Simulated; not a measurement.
# Ti2NO: properties of a relaxed candidate

Aim: for this structure of Ti2NO, compute bands, density of states and charges, tighten the relaxation, compute its phonons and get its elastic tensor.

Method: DFT PBE, scalar-relativistic, plane waves, PAW.

1 further run of the same task is left out (it didn't finish).

**1. The starting structure**

The structure is trigonal, space group R-3m (No. 166). The conventional cell has a = 3.020 Å, b = 3.020 Å, c = 14.936 Å, α = 90.00°, β = 90.00°, γ = 120.00°. Ti (site symmetry 3m) has 3 N at 2.06 Å and 3 O at 2.23 Å as nearest neighbours. Around N (site symmetry -3m) lie 6 Ti at 2.06 Å. O (site symmetry -3m) is surrounded by 6 Ti at 2.23 Å.

As a file:

```cif
data_structure
_symmetry_space_group_name_H-M 'P 1'
_symmetry_Int_Tables_number 1
_cell_length_a 5.2750
_cell_length_b 5.2750
_cell_length_c 5.2750
_cell_angle_alpha 33.267
_cell_angle_beta 33.267
_cell_angle_gamma 33.267
_cell_volume 39.32
loop_
_atom_site_label
_atom_site_type_symbol
_atom_site_fract_x
_atom_site_fract_y
_atom_site_fract_z
_atom_site_occupancy
Ti1 Ti 0.24049 0.24049 0.24049 1
Ti2 Ti 0.75951 0.75951 0.75951 1
N1 N 0.50000 0.50000 0.50000 1
O1 O 0.00000 0.00000 0.00000 1
```

The cell was relaxed beforehand at this level, from a generated guess; it needn't be the stable form of this composition. At a tolerance of 0.05 Å it has space group R-3m (No. 166); it has 9.83 Å³/atom, an uncorrected energy of -2.11 eV/atom over the elements.

**2. Bands, states and charges**

Contents of input.yaml:

```yaml
crystal:
  lattice:
    - [1.5099911214, 0.8717937804, 4.9785449357]
    - [-1.5099911214, 0.8717937804, 4.9785449357]
    - [0.0, -1.7435875608, 4.9785449357]
  atoms:
    - { symbol: Ti, position: [0.2404865452, 0.2404865452, 0.2404865452] }
    - { symbol: Ti, position: [0.7595134548, 0.7595134548, 0.7595134548] }
    - { symbol: "N", position: [0.5, 0.5, 0.5] }
    - { symbol: O, position: [0.0, 0.0, 0.0] }
basis:
  ecutwfc: 420
kpoints:
  mp_grid: { grid: [18, 18, 18] }
  band_path:
    path:
      - [[0.0, 0.0, 0.0], [0.5, 0.5, 0.5], [0.81289096, 0.18710904, 0.5]]
      - [[0.5, -0.18710904, 0.18710904], [0.5, 0.0, 0.0], [0.0, 0.0, 0.0], [0.34355452, -0.34355452, 0.0]]
      - [[0.65644548, 0.0, 0.34355452], [0.5, 0.0, 0.5], [0.0, 0.0, 0.0]]
    npoints: 14
hamiltonian:
  xc: pbe
scf:
  occupations: { method: gaussian, width: 0.1 }
  n_extra_bands: 10
output:
  forces: true
  stress: true
  eigenvalues: true
  populations: true
  dos: { projected: true, de: 0.02, nscf_kmesh: { grid: [22, 22, 22] } }
  bader: true
  write_density: true
  write_potential: true
  elf: true
  volumetric_format: npy
```

The run is started by

```console
$ dft run input.yaml --threads 1 --pin off --max-ram 2560MiB --backend cpu --events-out ev --progress --plain --runs-dir out
```

Log:

```text
Warning: RAYON_NUM_THREADS=1 ignored (pool sized by the plan → 1); use --threads N
basis.fft_grid_basis auto: the FFT boxes are laid along the combinations [[1, -1, 0], [0, 1, 0], [0, -1, 1]] of the cell's own vectors, 3.020, 5.275 and 3.020 Å long. The dense box has 24×36×24 points. Along the cell's own vectors, as sized, it would have 36×36×36, 2.25 times as many. Of the 12 symmetry operations that the crystal satisfies within crystal.symmetry.tolerance (time reversal apart; of a slab, those that keep its plane) the dense box along the cell's own vectors carries 12, and the one as laid loses 8 of those. basis.fft_grid_basis: typed keeps the cell's own vectors: state it where this run's energies or levels are differenced outside the engine with another run's, or held beside a run that keeps those vectors. Those combinations have planes normal to reciprocal vector 3, as the cell's own vectors have. Each planar average written beside output.write_density, output.write_potential has a row for each plane of the box: 24. The volumetric files lie along those combinations, not along the cell's own vectors: a cube or XSF file states them, and fields.json those of NumPy files.
scf.n_extra_bands = 10 over 18 filled bands (N_el = 35.0): the run solves 28 bands
Engine: dft, x86_64-unknown-linux-gnu
Pseudopotentials: kind: paw
Pseudopotential: Ti, paw, valence charge 12, recommended cutoff 420 eV (normal), Ti.paw
Pseudopotential: N, paw, valence charge 5, recommended cutoff 420 eV (normal), N.paw
Pseudopotential: O, paw, valence charge 6, recommended cutoff 420 eV (normal), O.paw
Functional definition: PBE
  parameter kappa = 0.804
  parameter beta = 0.06672455060314922
  exchange = pbe_x(kappa = kappa, mu = beta*pi^2/3)
  correlation = pbe_c(beta = beta)
Crystal: 4 atoms, lattice volume = 39.323 Å³
Basis set: ecut = 420 eV, 767 PW (Γ), FFT grids on a1−a2, a2, −a2+a3, exchange–correlation on 48×72×48 points (8 copies of the dense FFT grid, shifted against one another)
Bands: 28, of which v1, the nominal top of the filled ones, is band 18 counted from 1 (17 counted from 0)
Symmetry: 12 space group operations
Space group: R-3m (ITA 166), of the structure as read, at distance tolerance 3.4e-5 Å
k-points: 580 of 5832
Non-local potential: Ti, projectors of the file, l = 0: 3, l = 1: 2, l = 2: 3, l = 3: 1
Non-local potential: N, projectors of the file, l = 0: 2, l = 1: 2, l = 2: 1
Non-local potential: O, projectors of the file, l = 0: 2, l = 1: 2, l = 2: 1
PAW form: soft (Blöchl's): semilocal exchange-correlation on the pseudo side does not see the compensation charge
PAW one-centre angular grid: Ti, 590 points (default); XC on 64 Gauss nodes
PAW one-centre angular grid: N, 110 points (default); XC on 64 Gauss nodes
PAW one-centre angular grid: O, 110 points (default); XC on 64 Gauss nodes
Initial density: superposition of atomic densities (neutral atoms: chi_scale 0, normalization atom), corrected by the library's trained network
Initial wavefunctions: pseudopotential atomic-orbital guess
Functional: x = pbe(κ = 0.804, μ = 0.2195149727645171), c = pbe(β = 0.06672455060314922)
SCF iter   1: F=—  HF=-5956.755695 eV  |F-HF|=—  |Δ(HF+E_count)|=         —  Δρ=4.54e-3  dr2=1.51e-2  ethr=1.77e-3  ⟨swp⟩=4.8  Hψ=62454  notcnv=0
preconditioner: auto → Kerker (q_TF=auto, 2.676 Å⁻¹)  [metal: Δε(μ)=0.001 eV  Ē_g=11.190 eV  σ=0.100 eV  W_gap=0.01  n_scr=16 (ndim 8)  ℏωp=25.8 eV  f_vac=0.000  D(μ)=1.93/eV (n_scr^D=22)]
SCF iter   2: F=—  HF=-5956.754032 eV  |F-HF|=—  |Δ(HF+E_count)|=   1.66e-3  Δρ=2.83e-3  dr2=8.33e-3  ethr=4.32e-5  ⟨swp⟩=1.0  Hψ=20886  notcnv=0
SCF iter   3: F=—  HF=-5956.752173 eV  |F-HF|=—  |Δ(HF+E_count)|=   1.86e-3  Δρ=7.55e-4  dr2=8.40e-4  ethr=2.38e-5  ⟨swp⟩=2.1  Hψ=16447  notcnv=0
SCF iter   4: F=—  HF=-5956.751965 eV  |F-HF|=—  |Δ(HF+E_count)|=   2.09e-4  Δρ=2.58e-4  dr2=4.03e-5  ethr=2.40e-6  ⟨swp⟩=2.2  Hψ=18134  notcnv=0
SCF iter   5: F=—  HF=-5956.751921 eV  |F-HF|=—  |Δ(HF+E_count)|=   4.35e-5  Δρ=5.95e-5  dr2=1.41e-6  ethr=1.15e-7  ⟨swp⟩=2.2  Hψ=19420  notcnv=0
SCF iter   6: F=-5956.751921 eV  HF=-5956.751921 eV  |F-HF|=2.33e-8  |Δ(HF+E_count)|=   9.35e-9  Δρ=1.67e-5  dr2=9.95e-8  ethr=2.86e-10  ⟨swp⟩=9.0  Hψ=94891  notcnv=0
SCF 1 converged in 6 iterations: F = -5956.751921 eV  dr2 = 9.95e-8
NSCF: frozen V_eff on 101 k-points
NSCF: frozen V_eff on 1024 k-points
SCF converged after 6 iterations
Free energy (F): -5956.751921 eV
Harris-Foulkes:  -5956.751921 eV  (|F-HF|=2.33e-8)
Internal energy: -5956.742309 eV  (E = F + TS)
E sigma→0 (E₀):  -5956.747115 eV
Entropy (-TS):   -0.009612 eV (-2.403 meV/atom)
Fermi energy:    16.888624 eV
--- Per-component energies (eV) ---
  E_band       = -200.044715
  E_kinetic    = 858.843642
  E_local      = -1758.559529  (includes V_loc(G=0)·N_el)
  E_nonlocal   = 108.630492
  E_hartree    = 703.804399
  E_xc         = -332.680247
  E_vxc        = -419.858782  (∫ρ·V_xc dr)
  E_paw        = -2380.757093  (= ΣΔE_a)
  E_vpaw       = -396.711003  (= ΣTr[D̂ρ^β])
  E_aug_tail   = 0.002803  (compensation charges beyond the density's cutoff)
  E_ewald      = -3156.026776
  E_smearing   = -0.009612  (= −TS)
  E_closure    = -0.000000  (closes the sum)
  Σ components = -5956.751921   (vs F -5956.751921, Δ=0.00e0)
--- Forces (eV/Å), atoms counted from 1 ---
  atom   1  Ti     0.00000000     0.00000000     0.00003079
  atom   2  Ti     0.00000000    -0.00000000    -0.00003079
  atom   3  N      0.00000000     0.00000000    -0.00000000
  atom   4  O      0.00000000     0.00000000     0.00000000
  max |Σ_I F_I| component: 2.10e-30 eV/Å
--- Stress (GPa, compression-positive) ---
       -0.001467       0.000000      -0.000000
        0.000000      -0.001467       0.000000
        0.000000       0.000000      -0.007097
  P = ⅓ Tr σ = -0.0033 GPa (-0.033 kbar)
--- Band table (eV; the first three rows and the last of 580) ---
  k-point 0: bands = ["-40.9700", "-40.8500", "-17.6708", "-17.0327", "-17.0327", "-16.9855", "-16.9584", "-16.9584", "-3.9627", "0.6745", "8.1749", "10.5231", "10.5231", "12.8196", "12.9345", "12.9345", "16.1063", "16.1063", "16.3608", "17.4707", "17.4707", "18.5386", "18.5386", "18.8595", "19.4335", "21.9544", "21.9544", "22.4627"]
  k-point 1: bands = ["-40.9673", "-40.8490", "-17.6634", "-17.0517", "-17.0369", "-16.9829", "-16.9726", "-16.9602", "-3.9409", "0.6789", "8.2394", "10.5283", "10.5423", "12.6533", "12.7773", "12.8624", "16.0785", "16.2047", "16.4261", "17.5064", "17.5977", "18.4262", "18.5434", "18.8968", "19.6534", "21.7490", "21.9339", "22.7891"]
  k-point 2: bands = ["-40.9595", "-40.8464", "-17.6418", "-17.0987", "-17.0489", "-17.0156", "-16.9812", "-16.9657", "-3.8799", "0.6954", "8.4207", "10.5359", "10.5961", "12.0610", "12.5760", "12.6759", "15.9590", "16.4685", "16.6256", "17.6059", "17.8344", "18.2143", "18.5681", "19.0115", "20.2301", "21.4191", "21.8725", "23.4491"]
  k-point 579: bands = ["-40.9533", "-40.8670", "-17.5052", "-17.1676", "-17.0245", "-17.0245", "-16.9668", "-16.9668", "-3.8240", "0.4023", "10.1454", "10.2453", "11.4160", "11.4160", "11.5205", "11.5205", "16.6124", "16.6124", "16.8968", "17.3614", "17.8729", "17.8729", "18.8270", "18.8270", "20.9383", "20.9383", "21.6186", "22.7329"]
--- Löwdin populations: 4 sites ---
  site symbol       q [e]
     0     Ti     11.1900
     1     Ti     11.1900
     2      N      5.7073
     3      O      6.7754
  spilling = 0.003925 (of n_electrons = 35.000000)
--- Bader charges: 4 sites ---
  site symbol  charge [e]  shift [e]
     0     Ti      1.6338     0.0005
     1     Ti      1.6339     0.0005
     2      N     -1.8408     0.0015
     3      O     -1.4269     0.0005
  estimated error of the sums over rays = 6.3e-4 e
```

It took 1.8 min on 1 thread of Intel Xeon Platinum 8375C at 2.90GHz (Ice Lake), shared host; peak memory 0.97 GiB.

Per atom:

| atom | Löwdin electrons | Bader charge (e) | Bader volume (Å³) |
| --- | --- | --- | --- |
| Ti1 | 11.19 | +1.63 | 8.5 |
| Ti2 | 11.19 | +1.63 | 8.5 |
| N3 | 5.71 | -1.84 | 10.8 |
| O4 | 6.78 | -1.43 | 11.4 |

bands.tsv at the labelled points (eV, zero at the Fermi level; the bands nearest the Fermi level):

```
point  band 15  band 16  band 17  band 18  band 19  band 20  band 21  band 22
    Γ    -3.95    -3.95    -0.78    -0.78    -0.53     0.58     0.58     1.65
    T    -5.37    -5.37    -0.28    -0.28     0.01     0.47     0.98     0.98
   H2    -6.10    -5.32    -0.40    -0.20     0.88     1.59     1.83     1.90
   H0    -6.10    -5.32    -0.40    -0.20     0.88     1.59     1.83     1.90
    L    -5.67    -5.36    -1.81     0.40     1.56     1.77     1.98     2.06
    Γ    -3.95    -3.95    -0.78    -0.78    -0.53     0.58     0.58     1.65
   S0    -6.13    -5.34    -0.40     0.15     0.55     1.65     1.71     1.96
   S2    -6.13    -5.34    -0.40     0.15     0.55     1.65     1.71     1.96
    F    -4.76    -4.67    -3.13     1.43     1.53     1.58     1.90     2.00
    Γ    -3.95    -3.95    -0.78    -0.78    -0.53     0.58     0.58     1.65
```

States per cell in windows of 1 eV, from dos.tsv and pdos.tsv (zero at the Fermi level):

```csv
from,to,total,Ti 3d,N 2p,O 2p
-8,-7,2.65,0.45,0.46,1.41
-7,-6,3.54,0.75,0.84,1.78
-6,-5,4.28,1.06,2.08,1.00
-5,-4,1.04,0.17,0.45,0.39
-4,-3,0.01,0.01,0.00,0.00
-3,-2,0.37,0.33,0.01,0.02
-2,-1,1.10,0.96,0.04,0.07
-1,0,1.51,1.36,0.04,0.08
0,1,2.39,2.13,0.09,0.10
1,2,6.52,5.86,0.21,0.26
2,3,3.28,2.74,0.23,0.08
3,4,2.76,1.87,0.39,0.11
4,5,2.24,1.40,0.48,0.15
```

The solved bands begin to run out at 5.6 eV, so nothing above is shown.

A further 20 or so states lie below the table's range.

The maps below are laid out on this run's own conventional cell (a, b, c = 3.020, 3.020, 14.936 Å).

Density in a lattice plane of the grid's cell (edges 3.02 and 14.94 Å, at 0.000 of the third edge), which holds Ti and N and O.

Ten even steps from ' ' (0.09 e/Å³) to '@' (9.75 e/Å³):
```
            
            
            
--..      ..
@@==      ==
            
            
            
            
--::      ::
            
            
            
            
@@==      ==
--..      ..
            
            
            
##--      --
```
Columns run along the first of these edges and rows up along the second, over one cell in 6 and 20 even steps from the bottom left corner. Atoms in the plane (fractional): Ti at (1.00, 0.24), Ti at (0.00, 0.76), N at (1.00, 0.50), O at (0.00, 0.00).

ELF in the same plane.

Ten even steps from '0' (0.00) to '9' (0.79):
```
971117
111211
235653
743734
071117
413621
015751
210101
971217
096269
971217
210101
015751
412631
071117
743734
235653
111211
971117
296169
```
Columns run along the first of these edges and rows up along the second, over one cell in 6 and 20 even steps from the bottom left corner. Atoms in the plane (fractional): Ti at (1.00, 0.24), Ti at (0.00, 0.76), N at (1.00, 0.50), O at (0.00, 0.00).

Both are smooth fields of the valence electrons: close to the nuclei they are not physical.

Maxima of ELF outside the ion cores: 0.82 in the shell around O, 0.6 Å from O; 0.81 in the shell around N, 0.6 Å from N.

**3. A run with other settings**

Contents of input.yaml:

```yaml
crystal:
  lattice:
    - [1.5099911214, 0.8717937804, 4.9785449357]
    - [-1.5099911214, 0.8717937804, 4.9785449357]
    - [0.0, -1.7435875608, 4.9785449357]
  atoms:
    - { symbol: Ti, position: [0.2404865452, 0.2404865452, 0.2404865452], spin: 2.0 }
    - { symbol: Ti, position: [0.7595134548, 0.7595134548, 0.7595134548] }
    - { symbol: "N", position: [0.5, 0.5, 0.5] }
    - { symbol: O, position: [0.0, 0.0, 0.0] }
basis:
  ecutwfc: 420
kpoints:
  mp_grid: { grid: [18, 18, 18] }
hamiltonian:
  xc: pbe
scf:
  occupations: { method: gaussian, width: 0.1 }
  max_iter: 50
output:
  forces: true
  eigenvalues: true
  stress: true
```

The run is started by

```console
$ dft run input.yaml --threads 1 --pin off --max-ram 2560MiB --backend cpu --events-out ev --progress --plain --runs-dir out
```

Log:

```text
Error: inconsistent input (magnetization.spin_polarized): false but per-atom `spin:`, `per_species`, `initial_magnetization`, `magnetic_field`, or `spin_locking` is set
```

It took 0.03 s on 1 thread of Intel Xeon Platinum 8375C at 2.90GHz (Ice Lake), shared host; peak memory 0.041 GiB.

**4. What went wrong**

Nothing was computed: the input was turned down at the start. The line that matters: «inconsistent input (magnetization.spin_polarized): false but per-atom `spin:`, `per_species`, `initial_magnetization`, `magnetic_field`, or `spin_locking` is set»

The atoms carry spins in the input while the run has one spin channel.

The cure: switch spin polarisation on, or remove the moments.

(Part 1 of 4 ends here.)
